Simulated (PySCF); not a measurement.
**GeHF3 (SMILES [F][GeH]([F])[F]) at 6 levels**

We compute a comparison of 6 runs (HF/3-21G, BP86/cc-pVDZ, B3LYP/6-31G*, PBE0/def2-SVP, B3LYP/def2-SVPD) of GeHF3. Input form: a Python script.

Program for the calculation: PySCF 2.14.0.

### 1 Starting point

The species is GeHF3 (5 atoms), meant as a singlet with charge 0. As SMILES, `[F][GeH]([F])[F]`. The coordinates come from a PBE0-D4/def2-TZVP relaxation.

Bond lengths: F1–Ge2 1.707 Å, Ge2–F3 1.707 Å, Ge2–F4 1.707 Å, Ge2–H5 1.516 Å. Angles: F1–Ge2–F3 106.4°, F1–Ge2–F4 106.4°, F3–Ge2–F4 106.4°, F1–Ge2–H5 112.4°, F3–Ge2–H5 112.4°, F4–Ge2–H5 112.4°.

### 2 Energy and forces at HF/3-21G (run 1)

job.py reads:

```python
import pyscf.grad
from pyscf import gto

mol = gto.M(
    atom='''
F     -0.249800    -0.734100     1.483000
Ge     0.095600    -0.008700    -0.023300
F     -0.673100     1.515700    -0.011300
F     -0.708100    -0.944000    -1.204000
H      1.585200     0.097300    -0.285700
''',
    basis='3-21g',
    charge=0,
    verbose=4,
    max_memory=1860,
)

calc0 = mol.RHF()
calc0.conv_tol = 1e-10
calc0.kernel()
if not calc0.converged:
    calc0 = calc0.newton().run(calc0.mo_coeff, calc0.mo_occ)

energy = calc0.e_tot
print(f'total energy: {energy:.8f} hartree')
grad = calc0.Gradients().kernel()
dip = calc0.dip_moment()
pop, q = calc0.mulliken_pop()
```

Run with:

```bash
$ OMP_NUM_THREADS=1 python job.py
```

The program printed:

```text
PySCF version 2.14.0

[... 57 lines left out ...]
converged SCF energy = -2362.78553903883
total energy: -2362.78553904 hartree
[... 11 lines left out ...]
Dipole moment(X, Y, Z, Debye):  2.83200,  0.20101, -0.49819
[... 57 lines left out ...]
charge of    4H =     -0.22325
```

Wall time 3.3 s (1 thread of Intel Xeon at 2.50GHz (Skylake/Cascade Lake), shared host); peak memory 0.12 GiB.

### 3 Energy and gradient at BP86/cc-pVDZ (run 2)

geometry.xyz reads:

```xyz
5
F3GeH
F     -0.249800    -0.734100     1.483000
Ge     0.095600    -0.008700    -0.023300
F     -0.673100     1.515700    -0.011300
F     -0.708100    -0.944000    -1.204000
H      1.585200     0.097300    -0.285700
```

input.py reads:

```python
import pyscf.grad
from pyscf import gto, dft

mol = gto.Mole()
mol.atom = 'geometry.xyz'
mol.spin = 0
mol.basis = 'cc-pvdz'
mol.verbose = 4
mol.max_memory = 1860
mol.build()

calc0 = dft.RKS(mol)
calc0.xc = 'bp86'
calc0.grids.level = 5
calc0.conv_tol = 1e-10
calc0.kernel()
if not calc0.converged:
    calc0 = calc0.newton().run(calc0.mo_coeff, calc0.mo_occ)

e_final = calc0.e_tot
print('E = %.10f Eh' % e_final)
grad = calc0.Gradients().kernel()
calc0.analyze()
```

Run with:

```bash
$ OMP_NUM_THREADS=1 python input.py
```

The program printed:

```text
PySCF version 2.14.0

[... 74 lines left out ...]
converged SCF energy = -2377.46568105946
[... 25 lines left out ...]
MO #4   energy= -43.9183930310337  occ= 2
[... 9 lines left out ...]
MO #14  energy= -1.22087199052557  occ= 2
[... 9 lines left out ...]
MO #24  energy= -0.42874411767772  occ= 2
[... 9 lines left out ...]
MO #34  energy= 0.0817357810422021 occ= 0
[... 9 lines left out ...]
MO #44  energy= 0.740540075496611  occ= 0
[... 9 lines left out ...]
MO #54  energy= 1.39633151940471   occ= 0
[... 9 lines left out ...]
MO #64  energy= 3.44402563810996   occ= 0
[... 9 lines left out ...]
MO #74  energy= 3.66889908554995   occ= 0
[... 82 lines left out ...]
Dipole moment(X, Y, Z, Debye):  2.18435,  0.15500, -0.38420
```

It took 40 s on 1 thread of Intel Xeon at 2.50GHz (Skylake/Cascade Lake), shared host; peak memory 0.72 GiB.

Runs 3 to 4 aren't shown in full; the table further down has their settings and results.

### 4 Energy and gradient at B3LYP/6-31G(d) (Cartesian functions) (run 5)

calc.py reads:

```python
from pyscf import gto, dft

mol = gto.Mole()
mol.atom = [
    ('F', (-0.249800, -0.734100, 1.483000)),
    ('Ge', (0.095600, -0.008700, -0.023300)),
    ('F', (-0.673100, 1.515700, -0.011300)),
    ('F', (-0.708100, -0.944000, -1.204000)),
    ('H', (1.585200, 0.097300, -0.285700)),
]
mol.charge = 0
mol.max_memory = 1860
mol.basis = '6-31g*'
mol.verbose = 4
mol.cart = True
mol.build()

mf = dft.RKS(mol)
mf.xc = 'b3lyp'
mf.conv_tol = 1e-10
mf.grids.level = 5
mf.kernel()
if not mf.converged:
    mf = mf.newton().run(mf.mo_coeff, mf.mo_occ)

energy = mf.e_tot
print('Final energy', energy)
grad = mf.nuc_grad_method().kernel()
mf.analyze()
```

Run with:

```bash
$ OMP_NUM_THREADS=1 python calc.py
```

The program printed:

```text
PySCF version 2.14.0

[... 75 lines left out ...]
Final energy -2376.988714975031
[... 25 lines left out ...]
MO #5   energy= -44.4183303352322  occ= 2
[... 10 lines left out ...]
MO #16  energy= -1.30040212741732  occ= 2
[... 10 lines left out ...]
MO #27  energy= -0.415670452508722 occ= 2
[... 10 lines left out ...]
MO #38  energy= 0.221261176662588  occ= 0
[... 10 lines left out ...]
MO #49  energy= 1.24064522481941   occ= 0
[... 10 lines left out ...]
MO #60  energy= 1.77777574920429   occ= 0
[... 10 lines left out ...]
MO #71  energy= 2.5260833408168    occ= 0
[... 10 lines left out ...]
MO #82  energy= 86.771020362353    occ= 0
[... 90 lines left out ...]
Dipole moment(X, Y, Z, Debye):  2.29248,  0.16267, -0.40322
```

It took 46 s on 1 thread of Intel Xeon at 2.50GHz (Skylake/Cascade Lake), shared host; peak memory 0.8 GiB.

### 5 Energy and gradient at B3LYP/def2-SVPD (run 6)

run.py reads:

```python
from pyscf import gto, dft

molecule = gto.M(
    atom='''
F     -0.472054    -1.387248     2.802464
Ge     0.180658    -0.016441    -0.044031
F     -1.271975     2.864258    -0.021354
F     -1.338115    -1.783901    -2.275230
H      2.995594     0.183870    -0.539895
''',
    unit='bohr',
    basis='def2-svpd',
    verbose=3,
    charge=0,
    max_memory=1860,
    spin=0,
)

mf = dft.RKS(molecule)
mf.xc = 'b3lyp'
mf.conv_tol = 1e-10
mf.grids.level = 5
mf.kernel()
if not mf.converged:
    mf = mf.newton().run(mf.mo_coeff, mf.mo_occ)

e_final = mf.e_tot
print('E(%s) = %.9f' % ('B3LYP', e_final))
grad = mf.nuc_grad_method().kernel()
dip = mf.dip_moment()
pop, q = mf.mulliken_pop()
```

Run with:

```bash
$ OMP_NUM_THREADS=1 python run.py
```

The program printed:

```text
converged SCF energy = -2376.81175230301
[... 9 lines left out ...]
Dipole moment(X, Y, Z, Debye):  2.53773,  0.18007, -0.44635
[... 121 lines left out ...]
charge of    4H =      0.02214
```

Wall time 66 s (1 thread of Intel Xeon at 2.50GHz (Skylake/Cascade Lake), shared host); peak memory 1.2 GiB.

### 6 Overview of the runs

```
run                               level  integration grid  Cartesian functions   energy (Eh)  dipole moment (D)  HOMO energy (eV)  LUMO energy (eV)  wall time
  1                            HF/3-21G                 –                   no  -2362.785539               2.88            -15.15              4.16      3.3 s
  2                        BP86/cc-pVDZ                 5                   no  -2377.465681               2.22             -9.37             -1.51       40 s
  3  B3LYP/6-31G* (spherical functions)                 5                   no  -2376.977125               2.35            -10.75             -0.57       50 s
  4                       PBE0/def2-SVP                 5                   no  -2376.191652               2.44            -11.22             -0.28       33 s
  5  B3LYP/6-31G* (Cartesian functions)                 5                  yes  -2376.988715               2.33            -10.74             -0.56       46 s
  6                     B3LYP/def2-SVPD                 5                   no  -2376.811752               2.58            -11.28             -1.13       66 s
```

### 7 Outcome

| quantity | value |
| --- | --- |
| run 6: total energy | -2376.81175 Eh |
| run 6: dipole moment | 2.58 D |
| run 6: HOMO energy | -11.28 eV |
| run 6: LUMO energy | -1.13 eV |
| run 6: HOMO–LUMO gap | 10.15 eV |
| run 6: largest force on an atom | 0.861 eV/Å |

**Reading.** The dipole moment (its size) runs from 2.22 D (BP86/cc-pVDZ) to 2.88 D (HF/3-21G). The two ends differ in method and basis. The HOMO–LUMO gap runs from 7.87 eV (BP86/cc-pVDZ) to 19.32 eV (HF/3-21G). Totals of different functionals can't be ranked against each other. All runs together took 4 min, the longest 66 s.
